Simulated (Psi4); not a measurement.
# UBOP/def2-SV(P) (core potential) run of SnCl2 (SMILES [Cl][Sn][Cl]), part 2 of 2

Psi4 1.11. Earlier steps stand in the parts before.

### Step 3. The distorted shape, same level

Input file input.json:

```json
{
  "schema_name": "qcschema_input",
  "schema_version": 1,
  "molecule": {
    "schema_name": "qcschema_molecule",
    "schema_version": 2,
    "symbols": ["Sn", "Cl", "Cl"],
    "geometry": [-0.33515427, -0.00723009, -1.64609129, 3.08088475, -0.02964224, 1.27308203, -3.43459613, 0.04947303, 0.95000312],
    "molecular_charge": 0,
    "molecular_multiplicity": 1,
    "fix_symmetry": "c1"
  },
  "driver": "energy",
  "model": {
    "method": "bop",
    "basis": "def2-SV(P)"
  },
  "keywords": {
    "reference": "uks",
    "scf_type": "pk",
    "guess_mix": true,
    "scf_properties": ["LOWDIN_CHARGES", "ESP_AT_NUCLEI", "WIBERG_LOWDIN_INDICES", "MAYER_INDICES", "MULLIKEN_CHARGES"]
  }
}
```

Started as:

```console
$ psi4 --qcschema input.json -n 1 --memory 1600MB
```

stdout:

```text
Psi4 1.11 release

   => Loading Basis Set <=

    Name: DEF2-SV(P)
    Role: ORBITAL
    Keyword: BASIS

    !!!  WARNING: ECP capability is in beta. Please check occupations closely.  !!!

         ---------------------------------------------------------
                                   SCF
                              UKS Reference
                        1 Threads,   1525 MiB Core
         ---------------------------------------------------------

  ==> Geometry <==

    Molecular point group: c1
    Full point group: Cs

    Geometry (in Bohr), charge = 0, multiplicity = 1:

       Center              X                  Y                   Z               Mass
    ------------   -----------------  -----------------  -----------------  -----------------
         SN           0.058234356873    -1.015946666812    -0.000000000000   119.902201630000
         CL          -3.357818219785     1.903296823603    -0.000000000000    34.968852682000
         CL           3.158142592360     1.580210147507     0.000000000000    34.968852682000

  Running in c1 symmetry.

  Rotational constants: A =      0.18234  B =      0.08015  C =      0.05568 [cm^-1]
  Rotational constants: A =   5466.47258  B =   2402.93185  C =   1669.19380 [MHz]
  Nuclear repulsion =  220.025186036943524

  Charge       = 0
  Multiplicity = 1
  Electrons    = 56
  Nalpha       = 28
  Nbeta        = 28

  ==> Algorithm <==

  SCF Algorithm Type is PK.
  DIIS enabled.
  MOM disabled.
  Fractional occupation disabled.
  Guess Type is SAD.
  Energy threshold   = 1.00e-06
  Density threshold  = 1.00e-06
  Integral threshold = 1.00e-12

  ==> Primary Basis <==

  Basis Set: DEF2-SV(P)
    Blend: DEF2-SV(P)
    Number of shells: 26
    Number of basis functions: 62
    Number of Cartesian functions: 66
    Spherical Harmonics?: true
    Max angular momentum: 2

  Core potential: DEF2-SV(P)
    Number of shells: 4
    Number of ECP primitives: 18
    Number of ECP core electrons: 28
    Max angular momentum: 3

  ==> DFT Potential <==

   => LibXC <=

    Version 7.1.2

   => Composite Functional: BOP <=

    BOP GGA Exchange-Correlation Functional

    Deriv               =              1
    GGA                 =           TRUE
    Meta                =          FALSE

    Exchange Hybrid     =          FALSE
    MP2 Hybrid          =          FALSE

   => Exchange Functionals <=

    1.0000     XC_GGA_X_B88

   => Correlation Functionals <=

    1.0000   XC_GGA_C_OP_B88

   => LibXC Density Thresholds  <==

    XC_GGA_C_OP_B88:  1.00E-14
    XC_GGA_X_B88:  1.00E-15

   => Molecular Quadrature <=

    Radial Scheme          =       TREUTLER
    Pruning Scheme         =           NONE
    Nuclear Scheme         =       TREUTLER

    Blocking Scheme        =         OCTREE
    BS radius alpha        =              1
    Pruning alpha          =              1
    Radial Points          =             75
    Spherical Points       =            302
    Total Points           =          63026
    Total Blocks           =            544
    Max Points             =            256
    Max Functions          =             58
    Weights Tolerance      =       1.00E-15

  ==> Integral Setup <==

  Using in-core PK algorithm.
   Calculation information:
      Number of atoms:                   3
      Number of AO shells:              26
      Number of primitives:             59
      Number of atomic orbitals:        66
      Number of basis functions:        62

      Integral cutoff                 1.00e-12
      Number of threads:                 1

  Performing in-core PK
  Using 3816162 doubles for integral storage.
  We computed 54919 shell quartets total.
  Whereas there are 61776 unique shell quartets.

  ==> DiskJK: Disk-Based J/K Matrices <==

    J tasked:                  Yes
    K tasked:                   No
    wK tasked:                  No
    Memory [MiB]:             1056
    Schwarz Cutoff:          1E-12

  Cached 100.0% of DFT collocation blocks in 0.085 [GiB].

  Minimum eigenvalue in the overlap matrix is 2.3699347744E-02.
  Reciprocal condition number of the overlap matrix is 6.9944682235E-03.
    Using symmetric orthogonalization.

  ==> Pre-Iterations <==

  SCF Guess: Superposition of Atomic Densities via on-the-fly atomic UHF (no occupation information).

   -------------------------
    Irrep   Nso     Nmo
   -------------------------
     A         62      62
   -------------------------
    Total      62      62
   -------------------------

  ==> Iterations <==

                        Total Energy        Delta E     RMS |[F,P]|

   @UKS iter SAD: -1133.37906363066236   -1.13338e+03   0.00000e+00
  Mixing beta HOMO/LUMO orbitals (28,29)
   @UKS iter   1: -1134.30541421334351   -9.26351e-01   6.45114e-03 ADIIS/DIIS
   @UKS iter   2: -1134.11074691537556    1.94667e-01   8.35531e-03 ADIIS/DIIS
   @UKS iter   3: -1134.09433934598474    1.64076e-02   1.07111e-02 ADIIS/DIIS
   @UKS iter   4: -1134.38261436549647   -2.88275e-01   1.41271e-03 ADIIS/DIIS
   @UKS iter   5: -1134.38384716197470   -1.23280e-03   1.04716e-03 ADIIS/DIIS
   @UKS iter   6: -1134.38653055744453   -2.68340e-03   3.64357e-04 ADIIS/DIIS
   @UKS iter   7: -1134.38688372339516   -3.53166e-04   1.19288e-04 ADIIS/DIIS
   @UKS iter   8: -1134.38692365101429   -3.99276e-05   3.64638e-05 DIIS
   @UKS iter   9: -1134.38692780805104   -4.15704e-06   1.26031e-05 DIIS
   @UKS iter  10: -1134.38692841754573   -6.09495e-07   2.20514e-06 DIIS
   @UKS iter  11: -1134.38692844540310   -2.78574e-08   8.31090e-07 DIIS
  Energy and wave function converged.

  ==> Post-Iterations <==

   Electrons on quadrature grid:
      Nalpha   =   27.9999968095 ; deviation = -3.190e-06
      Nbeta    =   27.9999968095 ; deviation = -3.191e-06
      Ntotal   =   55.9999936190 ; deviation = -6.381e-06

   @Spin Contamination Metric:   1.365485502E-10
   @S^2 Expected:                0.000000000E+00
   @S^2 Observed:                1.365485502E-10
   @S   Expected:                0.000000000E+00
   @S   Observed:                0.000000000E+00

    Orbital Energies [Eh]
    ---------------------

    Alpha Occupied:

       1A   -100.691737     2A   -100.660328     3A     -9.170933
       4A     -9.134611     5A     -7.004501     6A     -7.000805
       7A     -6.998706     8A     -6.968837     9A     -6.964890
      10A     -6.962884    11A     -4.921234    12A     -3.304104
      13A     -3.300315    14A     -3.296768    15A     -0.973364
      16A     -0.963959    17A     -0.963844    18A     -0.960441
      19A     -0.957768    20A     -0.749142    21A     -0.694989
      22A     -0.439417    23A     -0.323098    24A     -0.307753
      25A     -0.300829    26A     -0.258572    27A     -0.250239
      28A     -0.228821

    Alpha Virtual:

      29A     -0.113419    30A     -0.026215    31A      0.000810
      32A      0.113353    33A      0.189771    34A      0.196063
      35A      0.206918    36A      0.287555    37A      0.299107
      38A      0.304314    39A      0.361418    40A      0.439525
      41A      0.560315    42A      0.628902    43A      0.711315
      44A      0.712018    45A      0.720228    46A      0.738352
      47A      0.748888    48A      0.760893    49A      0.773998
      50A      0.775222    51A      0.781419    52A      0.856460
      53A      0.893659    54A      0.924585    55A      0.930943
      56A      0.976101    57A      1.190751    58A      1.222759
      59A     14.299873    60A     14.637574    61A     14.984256
      62A     51.744771

    Beta Occupied:

       1A   -100.691737     2A   -100.660328     3A     -9.170933
       4A     -9.134611     5A     -7.004501     6A     -7.000805
       7A     -6.998706     8A     -6.968837     9A     -6.964890
      10A     -6.962884    11A     -4.921234    12A     -3.304104
      13A     -3.300315    14A     -3.296768    15A     -0.973364
      16A     -0.963959    17A     -0.963844    18A     -0.960441
      19A     -0.957768    20A     -0.749142    21A     -0.694989
      22A     -0.439417    23A     -0.323098    24A     -0.307753
      25A     -0.300829    26A     -0.258572    27A     -0.250239
      28A     -0.228821

    Beta Virtual:

      29A     -0.113419    30A     -0.026215    31A      0.000810
      32A      0.113353    33A      0.189771    34A      0.196063
      35A      0.206918    36A      0.287555    37A      0.299107
      38A      0.304314    39A      0.361418    40A      0.439525
      41A      0.560315    42A      0.628902    43A      0.711315
      44A      0.712018    45A      0.720228    46A      0.738352
      47A      0.748888    48A      0.760893    49A      0.773998
      50A      0.775222    51A      0.781419    52A      0.856460
      53A      0.893659    54A      0.924585    55A      0.930943
      56A      0.976101    57A      1.190751    58A      1.222759
      59A     14.299873    60A     14.637574    61A     14.984256
      62A     51.744771

    Final Occupation by Irrep:
              A
    DOCC [    28 ]
    SOCC [     0 ]
    NA   [    28 ]
    NB   [    28 ]

  @UKS Final Energy: -1134.38692844540310

   => Energetics <=

    Nuclear Repulsion Energy =            220.0251860369435235
    One-Electron Energy =               -2086.4711850904154744
    Two-Electron Energy =                 806.6127885597693421
    DFT Exchange-Correlation Energy =     -74.5537179517006052
    Empirical Dispersion Energy =           0.0000000000000000
    VV10 Nonlocal Energy =                  0.0000000000000000
    Total Energy =                      -1134.3869284454031003

  UHF NO Occupations:
  HONO-2 :   26  A 2.0000000
  HONO-1 :   27  A 2.0000000
  HONO-0 :   28  A 2.0000000
  LUNO+0 :   29  A 0.0000000
  LUNO+1 :   30  A 0.0000000
  LUNO+2 :   31  A 0.0000000
  LUNO+3 :   32  A 0.0000000

Computation Completed

Properties will be evaluated at   0.000000,   0.000000,   0.000000 [a0]

Properties computed using the SCF density matrix

 Electrostatic potentials at the nuclear coordinates:
 ---------------------------------------------
   Center     Electrostatic Potential (a.u.)
 ---------------------------------------------
    1 SN           -22.429358742983
    2 CL           -64.412284242013
    3 CL           -64.381588424757
 ---------------------------------------------

 Multipole Moments:

 ------------------------------------------------------------------------------------
     Multipole            Electronic (a.u.)      Nuclear  (a.u.)        Total (a.u.)
 ------------------------------------------------------------------------------------

 L = 1.  Multiply by 2.5417464519 to convert [e a0] to [Debye]
 Dipole X            :          2.5464662           -2.1133298            0.4331364
 Dipole Y            :        -37.7017937           36.8687918           -0.8330019
 Dipole Z            :          0.0000049            0.0000000            0.0000049
 Magnitude           :                                                    0.9388819

 ------------------------------------------------------------------------------------
  Mulliken Charges: (a.u.)
   Center  Symbol    Alpha    Beta     Spin     Total
       1    SN    10.75413 10.75413  0.00000  0.49175
       2    CL     8.65064  8.65064 -0.00000 -0.30129
       3    CL     8.59523  8.59523 -0.00000 -0.19046

   Total alpha = 28.00000, Total beta = 28.00000, Total charge = -0.00000

  Lowdin Charges: (a.u.)
   Center  Symbol    Alpha    Beta     Spin     Total
       1    SN    10.94971 10.94971  0.00000  0.10058
       2    CL     8.56451  8.56451 -0.00000 -0.12902
       3    CL     8.48578  8.48578 -0.00000  0.02844

  Total alpha = 28.00000, Total beta = 28.00000, Total charge = -0.00000

  Mayer Bond Indices:

  Total Bond Index:
  Irrep: 1 Size: 3 x 3

                 1                   2                   3

    1     0.00000000000000     1.09348337521996     1.23371011031849
    2     1.09348337521996     0.00000000000000     0.05023824374117
    3     1.23371011031849     0.05023824374117     0.00000000000000

  Alpha Contribution:
  Irrep: 1 Size: 3 x 3

                 1                   2                   3

    1     0.00000000000000     0.54674168934726     0.61685505523493
    2     0.54674168934726     0.00000000000000     0.02511912220125
    3     0.61685505523493     0.02511912220125     0.00000000000000

  Beta Contribution:
  Irrep: 1 Size: 3 x 3

                 1                   2                   3

    1     0.00000000000000     0.54674168587269     0.61685505508356
    2     0.54674168587269     0.00000000000000     0.02511912153993
    3     0.61685505508356     0.02511912153993     0.00000000000000

  Atomic Valences:

 #  #
 Irrep: 1
      1:    2.327193485538444
      2:    1.143721618961127
      3:    1.283948354059660

  Wiberg Bond Indices using Orthogonal Lowdin Orbitals:

  Total Bond Index:
  Irrep: 1 Size: 3 x 3

                 1                   2                   3

    1     0.00000000000000     1.39707086108019     1.68102227868265
    2     1.39707086108019     0.00000000000000     0.08427457292326
    3     1.68102227868265     0.08427457292326     0.00000000000000

  Alpha Contribution:
  Irrep: 1 Size: 3 x 3

                 1                   2                   3

    1     0.00000000000000     0.69853543288061     0.84051113934547
    2     0.69853543288061     0.00000000000000     0.04213728693936
    3     0.84051113934547     0.04213728693936     0.00000000000000

  Beta Contribution:
  Irrep: 1 Size: 3 x 3

                 1                   2                   3

    1     0.00000000000000     0.69853542819958     0.84051113933718
    2     0.69853542819958     0.00000000000000     0.04213728598391
    3     0.84051113933718     0.04213728598391     0.00000000000000

  Atomic Valences:

 #  #
 Irrep: 1
      1:    3.078093139762840
      2:    1.481345434003452
      3:    1.765296851605913

	total time  =          2 seconds =       0.03 minutes

    Psi4 run time: 0:00:01.88
```

The result, in JSON:

```text
{
 "driver": "energy",
 "model": {
  "method": "bop",
  "basis": "def2-SV(P)"
 },
 "success": true,
 "return_result": -1134.386928445403,
 "properties": {
  "calcinfo_nbasis": 62,
  "calcinfo_nmo": 62,
  "calcinfo_nalpha": 28,
  "calcinfo_nbeta": 28,
  "calcinfo_natom": 3,
  "nuclear_repulsion_energy": 220.02518603694352,
  "return_energy": -1134.386928445403,
  "scf_one_electron_energy": -2086.4711850904155,
  "scf_two_electron_energy": 806.6127885597693,
  "scf_xc_energy": -74.5537179517006,
  "scf_dipole_moment": [0.4331363678694964, -0.8330019047024351, 4.913490513725354e-06],
  "scf_total_energy": -1134.386928445403,
  "scf_iterations": 11
 }
}
```

Run time: 2.6 s. Hardware: 1 thread of Intel Xeon 6975P-C (Granite Rapids), shared host; peak memory 0.32 GiB.

Atomic charges (e):

| atom | Löwdin | Mulliken |
| --- | --- | --- |
| Sn1 | +0.101 | +0.492 |
| Cl2 | -0.129 | -0.301 |
| Cl3 | +0.028 | -0.190 |

### Step 4. What came out

This closing draws on all 2 parts.

Level: UBOP/def2-SV(P) (core potential).

| quantity | value |
| --- | --- |
| first shape: total energy | -1134.41377 Eh |
| first shape: dipole moment | 2.88 D |
| first shape: HOMO energy | -6.49 eV |
| first shape: LUMO energy | -3.40 eV |
| first shape: HOMO–LUMO gap | 3.09 eV |
| distorted shape: total energy | -1134.38693 Eh |
| distorted shape: dipole moment | 2.39 D |
| distorted shape: HOMO energy | -6.23 eV |
| distorted shape: LUMO energy | -3.09 eV |
| distorted shape: HOMO–LUMO gap | 3.14 eV |
| energy change with the Sn1–Cl3 bond shortened from 2.377 to 2.140 Å | 0.730 eV |

**Reading.** With the Sn1–Cl3 bond shortened from 2.377 to 2.140 Å the energy rises by 0.73 eV (70.5 kJ/mol). The first shape isn't relaxed at this level, so the change isn't measured from a minimum. Mulliken charges (distorted shape) run from -0.30 on Cl2 to +0.49 on Sn1.
